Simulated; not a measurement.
# NaBeIr: one candidate of a structure search

Aim: relax a trial structure of NaBeIr and see where it ends.

Computed with an electronic-structure code (DFT PBE, scalar-relativistic, plane waves, PAW, unless a step's input says otherwise).

**1. The system as given**

The structure is tetragonal, space group P4/mmm (No. 123). Conventional cell: a = 3.193 Å, b = 3.193 Å, c = 4.043 Å, α = 90.00°, β = 90.00°, γ = 90.00°. Na (site symmetry 4/mmm) has 4 Be at 2.26 Å as nearest neighbours. Be (site symmetry 4/mmm) is surrounded by 2 Ir at 2.02 Å and 4 Na at 2.26 Å. Ir (site symmetry 4/mmm) has 2 Be at 2.02 Å as nearest neighbours.

As a file:

```cif
data_structure
_symmetry_space_group_name_H-M 'P4/mmm'
_symmetry_Int_Tables_number 123
_cell_length_a 3.1928
_cell_length_b 3.1928
_cell_length_c 4.0426
_cell_angle_alpha 90.000
_cell_angle_beta 90.000
_cell_angle_gamma 90.000
_cell_volume 41.21
loop_
_atom_site_label
_atom_site_type_symbol
_atom_site_symmetry_multiplicity
_atom_site_Wyckoff_symbol
_atom_site_fract_x
_atom_site_fract_y
_atom_site_fract_z
_atom_site_occupancy
Na1 Na 1 d 0.50000 0.50000 0.50000 1
Be1 Be 1 b 0.00000 0.00000 0.50000 1
Ir1 Ir 1 a 0.00000 0.00000 0.00000 1
```

A structure generator made this guess: random cell by space group and Wyckoff sites (P4/mmm, No. 123). Lengths come from tabulated atomic sizes and are only a guess.

**2. Probe: one point on a coarse mesh**

input.yaml reads:

```yaml
crystal:
  lattice:
    - [3.19276342, 0.0, 0.0]
    - [0.0, 3.19276342, 0.0]
    - [0.0, 0.0, 4.0426226]
  atoms:
    - { symbol: Na, position: [0.5, 0.5, 0.5] }
    - { symbol: Be, position: [0.0, 0.0, 0.5] }
    - { symbol: Ir, position: [0.0, 0.0, 0.0] }
basis:
  ecutwfc: 420
kpoints:
  mp_grid: { grid: [6, 6, 4] }
hamiltonian:
  xc: pbe
scf:
  occupations: { method: gaussian, width: 0.1 }
  lower_state_search: "off"
output:
  forces: true
  stress: true
  eigenvalues: true
```

Started as:

```
$ dft run input.yaml --threads 1 --pin off --max-ram 2048MiB --backend cpu --events-out ev --progress --plain --runs-dir out
```

Standard output, cut to the lines that bear on the results:

```text
[...]
SCF converged after 7 iterations
Free energy (F): -13511.065130 eV
[...]
E sigma→0 (E₀):  -13511.058283 eV
Entropy (-TS):   -0.013695 eV (-4.565 meV/atom)
Fermi energy:    11.329271 eV
[...]
--- Forces (eV/Å), atoms counted from 1 ---
  atom   1  Na     0.00000000     0.00000000     0.00000000
  atom   2  Be    -0.00000000    -0.00000000     0.00000000
  atom   3  Ir    -0.00000000    -0.00000000     0.00000000
[...]
--- Stress (GPa, compression-positive) ---
       15.535121       0.000000       0.000000
        0.000000      15.535121       0.000000
        0.000000       0.000000      17.990970
  P = ⅓ Tr σ = 16.3537 GPa (163.537 kbar)
--- Band table (eV; the first three rows and the last of 30) ---
  k-point 0: bands = ["-79.6179", "-39.6602", "-36.7766", "-36.4084", "-36.4084", "-11.6546", "-11.6546", "-11.4815", "4.0604", "8.0053", "8.8701", "10.4509", "10.4509", "11.6321", "12.4618", "16.0883", "16.0883", "17.6818"]
[...]
```

Wall time 1.6 s (1 thread of Arm Neoverse V1, shared host); peak memory 0.28 GiB.

From the probe: pressure 16.4 GPa, largest force 0.00 eV/Å, gap on this mesh none (metal). A cheap, loose relaxation comes first.

(Continued in part 2 of 3.)
